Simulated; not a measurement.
# SiGe (h-MgO (five-fold) type): the dielectric function from several functionals

Aim: the dielectric function of SiGe (h-MgO (five-fold) type) in the independent-particle picture, and how it depends on the functional. The runs, in order: optics with PBE on 6×6×4; optics with r2SCAN on 6×6×4.

Computed with an electronic-structure code (plane waves, PAW; no local fields, no excitons, unless a step's input says otherwise).

3 further runs of the same task are left out: 3 that didn't finish. Runs told in other sessions of the task aren't counted.

## Step 1: The structure to begin with

It takes space group P6_3/mmc (No. 194, hexagonal). Conventional cell: a = 4.181 Å, b = 4.181 Å, c = 5.521 Å, α = 90.00°, β = 90.00°, γ = 120.00°. Ge (site symmetry -6m2) has 5 Si at 2.41 to 2.76 Å in its first shell of neighbours. Si (site symmetry -6m2) is surrounded by 5 Ge at 2.41 to 2.76 Å.

Coordinates:

```
Ge Si
1.0
     4.18126    0.00000    0.00000
    -2.09063    3.62108    0.00000
     0.00000    0.00000    5.52070
Ge Si
2 2
Cartesian
  0.0000 2.4141 1.3802
  2.0906 1.2070 4.1405
  2.0906 1.2070 1.3802
  0.0000 2.4141 4.1405
```

The cell was relaxed beforehand with r2SCAN; those runs aren't shown.

## Step 2: Optics, PBE

Input file input.yaml:

```yaml
crystal:
  lattice:
    - [4.1812584881, 0.0, 0.0]
    - [-2.090629244, 3.6210760704, 0.0]
    - [0.0, 0.0, 5.5207042665]
  atoms:
    - { symbol: Ge, position: [0.3333333333, 0.6666666667, 0.25] }
    - { symbol: Ge, position: [0.6666666667, 0.3333333333, 0.75] }
    - { symbol: Si, position: [0.6666666667, 0.3333333333, 0.25] }
    - { symbol: Si, position: [0.3333333333, 0.6666666667, 0.75] }
kpoints:
  mp_grid: { grid: [6, 6, 4] }
hamiltonian:
  xc: pbe
scf:
  occupations: { method: fermi_dirac, width: 0.02 }
output:
  optics:
    e_range: [0, 12]
    de: 0.05
    sigma: 0.1
    bands: { spectra_wanted_up_to: 12 }
```

Command:

```console
$ dft run input.yaml --threads 4 --pin off --max-ram 3686MiB --backend cpu --events-out ev --progress --plain --runs-dir out
```

The program printed:

```text
Warning: RAYON_NUM_THREADS=4 ignored (pool sized by the plan → 4); use --threads N
Engine: dft, aarch64-unknown-linux-gnu
Pseudopotentials: kind: paw
Pseudopotential: Ge, paw, valence charge 14, recommended cutoff 420 eV (normal), Ge.paw
Pseudopotential: Si, paw, valence charge 4, recommended cutoff 420 eV (normal), Si.paw
Functional definition: PBE
  parameter kappa = 0.804
  parameter beta = 0.06672455060314922
  exchange = pbe_x(kappa = kappa, mu = beta*pi^2/3)
  correlation = pbe_c(beta = beta)
Crystal: 4 atoms, lattice volume = 83.587 Å³
Basis set: ecut = 420 eV, 1633 PW (Γ)
Bands: 22, of which v1, the nominal top of the filled ones, is band 18 counted from 1 (17 counted from 0)
Symmetry: 24 space group operations
Space group: P63/mmc (ITA 194), of the structure as read, at distance tolerance 4.4e-5 Å
k-points: 21 of 144
Non-local potential: Ge, projectors of the file, l = 0: 2, l = 1: 2, l = 2: 3, l = 3: 1
Non-local potential: Si, projectors of the file, l = 0: 2, l = 1: 2, l = 2: 2
PAW form: soft (Blöchl's): semilocal exchange-correlation on the pseudo side does not see the compensation charge
PAW one-centre angular grid: Ge, 590 points (default); XC on 64 Gauss nodes
PAW one-centre angular grid: Si, 110 points (default); XC on 64 Gauss nodes
Initial density: superposition of atomic densities (neutral atoms: chi_scale 0, normalization atom), corrected by the library's trained network
Initial wavefunctions: pseudopotential atomic-orbital guess
Functional: x = pbe(κ = 0.804, μ = 0.2195149727645171), c = pbe(β = 0.06672455060314922)
SCF iter   1: F=—  HF=-9860.020616 eV  |F-HF|=—  |Δ(HF+E_count)|=         —  Δρ=2.61e-3  dr2=6.40e-3  ethr=1.77e-3  ⟨swp⟩=6.2  Hψ=2270  notcnv=0
preconditioner: auto → LDOS  [insulator: Δε(μ)=0.111 eV  Ē_g=18.359 eV  σ=0.020 eV  W_gap=0.75  n_scr=22 (ndim 8)  ℏωp=24.4 eV  f_vac=0.021  D(μ)=1.80/eV (n_scr^D=8)  ε∞_Penn≈2.8  β→1.0]
SCF iter   2: F=—  HF=-9860.018836 eV  |F-HF|=—  |Δ(HF+E_count)|=   1.78e-3  Δρ=1.11e-3  dr2=4.32e-4  ethr=1.78e-5  ⟨swp⟩=2.0  Hψ=1090  notcnv=0  defer=2
SCF iter   3: F=—  HF=-9860.018915 eV  |F-HF|=—  |Δ(HF+E_count)|=   7.96e-5  Δρ=5.20e-4  dr2=1.56e-4  ethr=1.20e-6  ⟨swp⟩=2.0  Hψ=920  notcnv=0  defer=2
SCF iter   4: F=—  HF=-9860.018746 eV  |F-HF|=—  |Δ(HF+E_count)|=   1.69e-4  Δρ=1.96e-4  dr2=2.27e-5  ethr=4.35e-7  ⟨swp⟩=2.1  Hψ=808  notcnv=0  defer=2
SCF iter   5: F=—  HF=-9860.018722 eV  |F-HF|=—  |Δ(HF+E_count)|=   2.40e-5  Δρ=4.35e-5  dr2=1.02e-6  ethr=6.31e-8  ⟨swp⟩=2.0  Hψ=842  notcnv=0  defer=2
SCF iter   6: F=—  HF=-9860.018719 eV  |F-HF|=—  |Δ(HF+E_count)|=   3.49e-6  Δρ=4.32e-6  dr2=8.89e-9  ethr=2.82e-9  ⟨swp⟩=2.0  Hψ=842  notcnv=0  defer=2
SCF iter   7: F=—  HF=-9860.018719 eV  |F-HF|=—  |Δ(HF+E_count)|=   9.52e-9  Δρ=2.45e-7  dr2=2.70e-11  ethr=2.47e-11  ⟨swp⟩=2.0  Hψ=844  notcnv=0  defer=2
SCF iter   8: F=-9860.018719 eV  HF=-9860.018719 eV  |F-HF|=1.82e-12  |Δ(HF+E_count)|=  1.82e-12  Δρ=1.19e-8  dr2=8.27e-14  ethr=1.00e-12  ⟨swp⟩=3.1  Hψ=1090  notcnv=0
SCF 1 converged in 8 iterations: F = -9860.018719 eV  dr2 = 8.27e-14
NSCF: frozen V_eff on 21 k-points
Optics k sum: 0 of 21 k-points
[...]
output.optics: what the bands over the 43 summed would add to eps1, eps2 and the energy-loss function is held between a lower and an upper bound (7 Lanczos steps). eps1, eps2 and their loss function (loss_summed_bands) are given on every row as the summed bands alone make them. Along an axis, on a row where the two bounds hold the loss function to about 1 % of the greater of itself and 0.5 % of |1/eps|, its cell (loss_completed) is given, with the completed eps1 and eps2 that it is formed of (a cell that is left empty reads nan in the table and null in the record). The two bounds hold it so along every axis on all 240 rows up to 12.000 eV. The run works to bound the rows up to 12.000 eV and no higher ones: a peak of the loss function over that energy may be left empty with no warning. To have the run work for it, set output.optics.bands.spectra_wanted_up_to to a higher energy. perfect_screening_sum, loss_f_sum_n_eff and, beside carriers, perfect_screening_limit are those of loss_summed_bands: over the bounded function the two sums would run over rows that are not all bounded, and lack what the bands left out lay past the top of the energy grid. Bounded is said of the bands left out alone, which are those that the basis at basis.ecutwfc holds: it says nothing of that cutoff, of the k-point mesh, of what the sum inside its cells errs by (eps2_relative_error), of the factors of all_electron_strengths, nor of how far the SCF is converged. The bands left out are taken at the k-points, and what their mean over the points' cells stands off that by is in neither bound: the run's estimate of it, which the test of a row counts in, is 0.05 % of |eps| at the most among the values given; where the mean stood off by over 0.5 % the points' spread read 0.1 to 3 times that
SCF converged after 8 iterations
Free energy (F): -9860.018719 eV
Harris-Foulkes:  -9860.018719 eV  (|F-HF|=1.82e-12)
Internal energy: -9860.016408 eV  (E = F + TS)
E sigma→0 (E₀):  -9860.017563 eV
Entropy (-TS):   -0.002311 eV (-0.578 meV/atom)
Fermi energy:    7.770157 eV
--- Per-component energies (eV) ---
  E_band       = -295.665370
  E_kinetic    = 301.737435
  E_local      = -5262.915269  (includes V_loc(G=0)·N_el)
  E_nonlocal   = 887.510735
  E_hartree    = 2313.823351
  E_xc         = -261.183167
  E_vxc        = -222.185317  (∫ρ·V_xc dr)
  E_paw        = -5063.107500  (= ΣΔE_a)
  E_vpaw       = -627.460220  (= ΣTr[D̂ρ^β])
  E_aug_tail   = 0.000581  (compensation charges beyond the density's cutoff)
  E_ewald      = -2775.882573
  E_smearing   = -0.002311  (= −TS)
  E_closure    = -0.000000  (closes the sum)
  Σ components = -9860.018719   (vs F -9860.018719, Δ=0.00e0)
--- Band table (eV; the first three rows and the last of 21) ---
  k-point 0: bands = ["-16.7578", "-16.7463", "-16.7255", "-16.7255", "-16.7254", "-16.7254", "-16.7254", "-16.7254", "-16.7118", "-16.7118", "-4.8415", "-1.5185", "1.9992", "4.5392", "5.0367", "5.0367", "7.4097", "7.4097", "9.0011", "9.1425", "9.2977", "9.2977"]
  k-point 1: bands = ["-16.7558", "-16.7477", "-16.7285", "-16.7285", "-16.7267", "-16.7267", "-16.7203", "-16.7203", "-16.7126", "-16.7126", "-4.5578", "-2.4554", "3.4899", "4.8485", "5.2814", "5.2814", "6.8908", "6.8908", "7.0702", "9.5590", "9.5590", "10.1022"]
  k-point 2: bands = ["-16.7515", "-16.7515", "-16.7286", "-16.7286", "-16.7286", "-16.7286", "-16.7155", "-16.7155", "-16.7155", "-16.7155", "-3.7249", "-3.7249", "5.5881", "5.5881", "5.9694", "5.9694", "5.9694", "5.9694", "6.5908", "6.5908", "10.3117", "10.3117"]
  k-point 20: bands = ["-16.7485", "-16.7485", "-16.7248", "-16.7248", "-16.7229", "-16.7229", "-16.7191", "-16.7191", "-16.7183", "-16.7183", "-1.3794", "-1.3794", "-0.6050", "-0.6050", "3.3434", "3.3434", "8.7880", "8.7880", "8.8912", "8.8912", "12.0332", "12.0332"]
```

Run time: 51 s. Hardware: 4 threads of Arm Neoverse V2, shared host; peak memory 0.83 GiB.

From the head of optics.tsv:

```
# eps2_relative_error = 0.0024
# drude_weight_relative_error = 0.0500
# drude_damping_ev = 0e0
# drude_plasma_energy_squared_ev2(xx yy zz xy xz yz) = 50.617487 50.617487 113.582075 0.000000 0.000000 0.000000
# drude_plasma_energy_ev(xx yy zz) = 7.114597 7.114597 10.657489
# f_sum_n_eff(xx yy zz) = 16.295944 16.295944 16.183235 of n_electrons = 36.000000
# n_bands = 43
# n_bands_set_by = photon_energy
# valid_up_to_ev = 17.881458
```

The dielectric function from optics.tsv (yy equals xx), one row in 6 (narrow peaks fall between the rows):

```tsv
E (eV)	ε₂ xx	ε₂ zz	ε₁ xx	ε₁ zz
0.05	76.83	140.87	-20118.00	-44993.00
0.35	20.05	282.99	-404.02	-961.11
0.65	7.88	42.28	-107.99	-351.10
0.95	8.21	8.58	-41.78	-156.79
1.25	7.62	3.49	-18.27	-83.33
1.55	6.68	8.08	-5.53	-54.83
1.85	11.42	5.51	2.32	-37.69
2.15	13.61	4.99	4.83	-26.83
2.45	17.61	5.61	6.16	-19.84
2.75	21.87	6.03	-2.50	-17.70
3.05	12.24	3.77	-2.76	-14.57
3.35	11.52	2.88	6.10	-11.73
3.65	21.74	2.23	2.23	-9.57
3.95	17.19	1.67	-8.84	-7.64
4.25	12.36	1.30	-4.16	-5.93
4.55	12.82	1.04	-6.50	-4.30
4.85	9.75	0.89	-6.79	-2.62
5.15	9.97	0.85	-5.58	-0.13
5.45	9.12	6.67	-7.20	1.71
5.75	6.83	6.88	-7.88	-1.39
6.05	5.09	6.86	-7.15	-2.42
6.35	4.06	6.17	-6.36	-4.64
6.65	3.36	4.08	-5.80	-4.91
6.95	2.59	3.22	-5.22	-4.39
7.25	2.17	2.62	-4.53	-3.98
7.55	1.92	2.20	-4.05	-3.63
7.85	1.65	1.86	-3.68	-3.32
8.15	1.44	1.60	-3.28	-3.01
8.45	1.31	1.38	-2.97	-2.75
8.75	1.12	1.19	-2.75	-2.51
9.05	0.94	1.02	-2.44	-2.23
9.35	0.88	0.95	-2.16	-2.03
9.65	0.85	0.85	-1.94	-1.85
9.95	0.81	0.77	-1.82	-1.69
10.25	0.71	0.71	-1.68	-1.55
10.55	0.63	0.63	-1.56	-1.42
10.85	0.55	0.57	-1.40	-1.29
11.15	0.50	0.52	-1.25	-1.17
11.45	0.48	0.47	-1.14	-1.06
11.75	0.44	0.43	-1.06	-0.96
```

Tallest peaks of ε₂ (mean of the periodic axes): 143.3 at 0.10 eV. The bands are partly filled, so the low end hangs on the mesh and the damping.

## Step 3: Optics, r2SCAN

input.yaml: that of step 2 with these lines changed.

```diff
@@ -13,3 +13,3 @@
 hamiltonian:
-  xc: pbe
+  xc: r2scan
 scf:
```

Command:

```console
$ dft run input.yaml --threads 4 --pin off --max-ram 3686MiB --backend cpu --events-out ev --progress --plain --runs-dir out
```

The program printed:

```text
Warning: RAYON_NUM_THREADS=4 ignored (pool sized by the plan → 4); use --threads N
[... 2 set-up lines as earlier in the session ...]
Pseudopotential: Ge, paw, valence charge 14, recommended cutoff 500 eV (meta_gga), Ge.paw
Pseudopotential: Si, paw, valence charge 4, recommended cutoff 500 eV (meta_gga), Si.paw
Functional definition: r2SCAN
  parameter k0 = 0.174
  parameter k1 = 0.065
  parameter a1 = 4.9479
  exchange = r2scan_x(k0 = k0, k1 = k1, a1 = a1)
  correlation = r2scan_c
Crystal: 4 atoms, lattice volume = 83.587 Å³
Basis set: ecut = 500 eV, 2163 PW (Γ), exchange–correlation on 128×128×180 points (64 copies of the dense FFT grid, shifted against one another)
Bands: 22, of which v1, the nominal top of the filled ones, is band 18 counted from 1 (17 counted from 0)
[... 2 set-up lines as earlier in the session ...]
k-points: 21 of 144
[... 3 set-up lines as earlier in the session ...]
PAW frozen core: Ge, regenerated for the run's functional (the file was generated under x = pbe(κ = 0.804, μ = 0.2195149727645171), c = pbe(β = 0.06672455060314922))
PAW frozen core: Si, regenerated for the run's functional (the file was generated under x = pbe(κ = 0.804, μ = 0.2195149727645171), c = pbe(β = 0.06672455060314922))
PAW one-centre angular grid: Ge, 590 points (default); XC on 160 Gauss nodes
PAW one-centre angular grid: Si, 302 points (default); XC on 160 Gauss nodes
[... 2 set-up lines as earlier in the session ...]
Functional: x = r2scan, c = r2scan; τ floored in thin density (d = 2e-4 eV/Å³)
SCF iter   1: F=—  HF=-9882.059863 eV  |F-HF|=—  |Δ(HF+E_count)|=         —  Δρ=6.79e-3  dr2=3.99e-2  dr2_τ=1.00e-2  ethr=1.77e-3  ⟨swp⟩=6.2  Hψ=2275  notcnv=0
preconditioner: auto → LDOS  [insulator: Δε(μ)=0.135 eV  Ē_g=8.184 eV  σ=0.020 eV  W_gap=0.74  n_scr=22 (ndim 8)  ℏωp=16.2 eV  f_vac=0.022  D(μ)=1.61/eV (n_scr^D=8)  ε∞_Penn≈4.9  β→1.0]
SCF iter   2: F=—  HF=-9882.091073 eV  |F-HF|=—  |Δ(HF+E_count)|=   3.12e-2  Δρ=4.52e-3  dr2=1.04e-2  dr2_τ=9.25e-5  ethr=1.11e-4  ⟨swp⟩=3.0  Hψ=1157  notcnv=0  defer=2
SCF iter   3: F=—  HF=-9882.077392 eV  |F-HF|=—  |Δ(HF+E_count)|=   1.37e-2  Δρ=1.04e-3  dr2=7.94e-4  dr2_τ=1.19e-5  ethr=2.88e-5  ⟨swp⟩=2.1  Hψ=922  notcnv=0  defer=2
SCF iter   4: F=—  HF=-9882.077149 eV  |F-HF|=—  |Δ(HF+E_count)|=   2.42e-4  Δρ=2.03e-4  dr2=3.22e-5  dr2_τ=1.63e-7  ethr=2.20e-6  ⟨swp⟩=2.0  Hψ=904  notcnv=0  defer=2
SCF iter   5: F=—  HF=-9882.077151 eV  |F-HF|=—  |Δ(HF+E_count)|=   1.74e-6  Δρ=1.67e-5  dr2=1.09e-7  dr2_τ=6.42e-9  ethr=8.93e-8  ⟨swp⟩=2.0  Hψ=842  notcnv=0  defer=2
SCF iter   6: F=—  HF=-9882.077150 eV  |F-HF|=—  |Δ(HF+E_count)|=   9.59e-7  Δρ=1.82e-6  dr2=2.26e-9  dr2_τ=3.59e-11  ethr=3.03e-10  ⟨swp⟩=2.0  Hψ=844  notcnv=0  defer=2
SCF iter   7: F=—  HF=-9882.077150 eV  |F-HF|=—  |Δ(HF+E_count)|=   4.36e-9  Δρ=3.01e-7  dr2=1.03e-10  dr2_τ=5.94e-13  ethr=6.27e-12  ⟨swp⟩=3.0  Hψ=852  notcnv=0  defer=2
SCF iter   8: F=-9882.077150 eV  HF=-9882.077150 eV  |F-HF|=1.82e-12  |Δ(HF+E_count)|=  5.82e-11  Δρ=2.02e-8  dr2=1.55e-13  dr2_τ=6.37e-15  ethr=1.00e-12  ⟨swp⟩=3.2  Hψ=1120  notcnv=0
SCF 1 converged in 8 iterations: F = -9882.077150 eV  dr2 = 1.55e-13
NSCF: frozen V_eff on 21 k-points
Optics k sum: 0 of 21 k-points
[...]
output.optics: what the bands over the 43 summed would add to eps1, eps2 and the energy-loss function is held between a lower and an upper bound (7 Lanczos steps). eps1, eps2 and their loss function (loss_summed_bands) are given on every row as the summed bands alone make them. Along an axis, on a row where the two bounds hold the loss function to about 1 % of the greater of itself and 0.5 % of |1/eps|, its cell (loss_completed) is given, with the completed eps1 and eps2 that it is formed of (a cell that is left empty reads nan in the table and null in the record). The two bounds hold it so along every axis on all 240 rows up to 12.000 eV. The run works to bound the rows up to 12.000 eV and no higher ones: a peak of the loss function over that energy may be left empty with no warning. To have the run work for it, set output.optics.bands.spectra_wanted_up_to to a higher energy. perfect_screening_sum, loss_f_sum_n_eff and, beside carriers, perfect_screening_limit are those of loss_summed_bands: over the bounded function the two sums would run over rows that are not all bounded, and lack what the bands left out lay past the top of the energy grid. Bounded is said of the bands left out alone, which are those that the basis at basis.ecutwfc holds: it says nothing of that cutoff, of the k-point mesh, of what the sum inside its cells errs by (eps2_relative_error), of the factors of all_electron_strengths, nor of how far the SCF is converged. The bands left out are taken at the k-points, and what their mean over the points' cells stands off that by is in neither bound: the run's estimate of it, which the test of a row counts in, is 0.06 % of |eps| at the most among the values given; where the mean stood off by over 0.5 % the points' spread read 0.1 to 3 times that
SCF converged after 8 iterations
Free energy (F): -9882.077150 eV
Harris-Foulkes:  -9882.077150 eV  (|F-HF|=1.82e-12)
Internal energy: -9882.075179 eV  (E = F + TS)
E sigma→0 (E₀):  -9882.076165 eV
Entropy (-TS):   -0.001971 eV (-0.493 meV/atom)
Fermi energy:    7.755489 eV
--- Per-component energies (eV) ---
  E_band       = -315.733881
  E_kinetic    = 300.963437
  E_local      = -5265.883772  (includes V_loc(G=0)·N_el)
  E_nonlocal   = 888.153415
  E_hartree    = 2318.255507
  E_xc         = -240.515177
  E_vxc        = -234.863841  (∫ρ·V_xc dr)
  E_paw        = -5104.841670  (= ΣΔE_a)
  E_vpaw       = -652.438581  (= ΣTr[D̂ρ^β])
  E_aug_tail   = 0.000050  (compensation charges beyond the density's cutoff)
  E_vtau       = 11.824408  (kinetic-family band-sum trace: ∫τ·v_τ [+ j·A + Jᵃ·Aᵃ] dr)
  E_ewald      = -2775.882573
  E_core_change = -2.324397  (= ΣΔE_core)
  E_smearing   = -0.001971  (= −TS)
  E_closure    = 0.000000  (closes the sum)
  Σ components = -9882.077150   (vs F -9882.077150, Δ=0.00e0)
--- Band table (eV; the first three rows and the last of 21) ---
  k-point 0: bands = ["-17.4931", "-17.4797", "-17.4564", "-17.4564", "-17.4562", "-17.4562", "-17.4539", "-17.4539", "-17.4387", "-17.4387", "-5.5569", "-2.0147", "1.6007", "4.4597", "4.7661", "4.7661", "7.2592", "7.2592", "8.9742", "9.3397", "9.3397", "9.5107"]
  k-point 1: bands = ["-17.4909", "-17.4814", "-17.4590", "-17.4590", "-17.4575", "-17.4575", "-17.4489", "-17.4489", "-17.4398", "-17.4398", "-5.2565", "-3.0230", "3.1956", "4.7827", "5.0241", "5.0241", "6.7167", "6.7167", "7.1162", "9.6127", "9.6127", "10.1885"]
  k-point 2: bands = ["-17.4858", "-17.4858", "-17.4593", "-17.4593", "-17.4593", "-17.4593", "-17.4433", "-17.4433", "-17.4433", "-17.4433", "-4.3737", "-4.3737", "5.5465", "5.5465", "5.7489", "5.7489", "5.7489", "5.7489", "6.4910", "6.4910", "10.3984", "10.3984"]
  k-point 20: bands = ["-17.4822", "-17.4822", "-17.4555", "-17.4555", "-17.4528", "-17.4528", "-17.4469", "-17.4469", "-17.4464", "-17.4464", "-1.8872", "-1.8872", "-1.0998", "-1.0998", "3.0234", "3.0234", "8.7422", "8.7422", "8.9020", "8.9020", "12.3399", "12.3399"]
```

Run time: 68 s. Hardware: 4 threads of Arm Neoverse V2, shared host; peak memory 0.95 GiB.

From the head of optics.tsv:

```
# eps2_relative_error = 0.0033
# drude_weight_relative_error = 0.0500
# drude_damping_ev = 0e0
# drude_plasma_energy_squared_ev2(xx yy zz xy xz yz) = 51.697143 51.697143 116.999438 0.000000 0.000000 0.000000
# drude_plasma_energy_ev(xx yy zz) = 7.190073 7.190073 10.816628
# f_sum_n_eff(xx yy zz) = 17.172154 17.172154 17.069103 of n_electrons = 36.000000
# n_bands = 43
# n_bands_set_by = photon_energy
# valid_up_to_ev = 18.836261
```

The dielectric function from optics.tsv (yy equals xx), one row in 15 (narrow peaks fall between the rows):

```tsv
E (eV)	ε₂ xx	ε₂ zz	ε₁ xx	ε₁ zz
0.05	72.98	114.72	-20550.00	-46432.00
0.80	6.85	27.18	-68.94	-240.21
1.55	6.48	4.17	-8.06	-51.40
2.30	11.84	5.61	4.45	-24.11
3.05	15.24	4.24	-2.72	-15.33
3.80	11.33	2.44	1.04	-9.38
4.55	12.16	1.26	-2.99	-5.46
5.30	8.79	0.82	-5.41	-1.96
6.05	7.54	6.34	-7.14	-0.21
6.80	3.90	5.98	-5.82	-4.06
7.55	2.31	2.84	-4.53	-3.83
8.30	1.66	1.86	-3.43	-3.07
9.05	1.27	1.31	-2.71	-2.45
9.80	0.88	0.96	-2.06	-1.91
10.55	0.79	0.76	-1.66	-1.54
11.30	0.60	0.59	-1.37	-1.24
```

Tallest peaks of ε₂ (mean of the periodic axes): 128.8 at 0.10 eV. The bands are partly filled, so the low end hangs on the mesh and the damping.

## Step 4: The levels side by side

```
 level   mesh  tallest peak of ε₂  time
   PBE  6×6×4    143.3 at 0.10 eV  51 s
r2SCAN  6×6×4    128.8 at 0.10 eV  68 s
```

## Step 5: Summary of results

| quantity | value |
| --- | --- |
| tallest peak of ε₂, PBE | 143.3 at 0.10 eV |
| tallest peak of ε₂, r2SCAN | 128.8 at 0.10 eV |

**Reading.** The bands overlap (by 2.3 eV on the mesh), so no ε∞ is quoted there; free carriers add a Drude term, which without damping shows in ε₁ alone. For such bands the peaks and the Drude weight on a 6×6×4 mesh aren't converged.
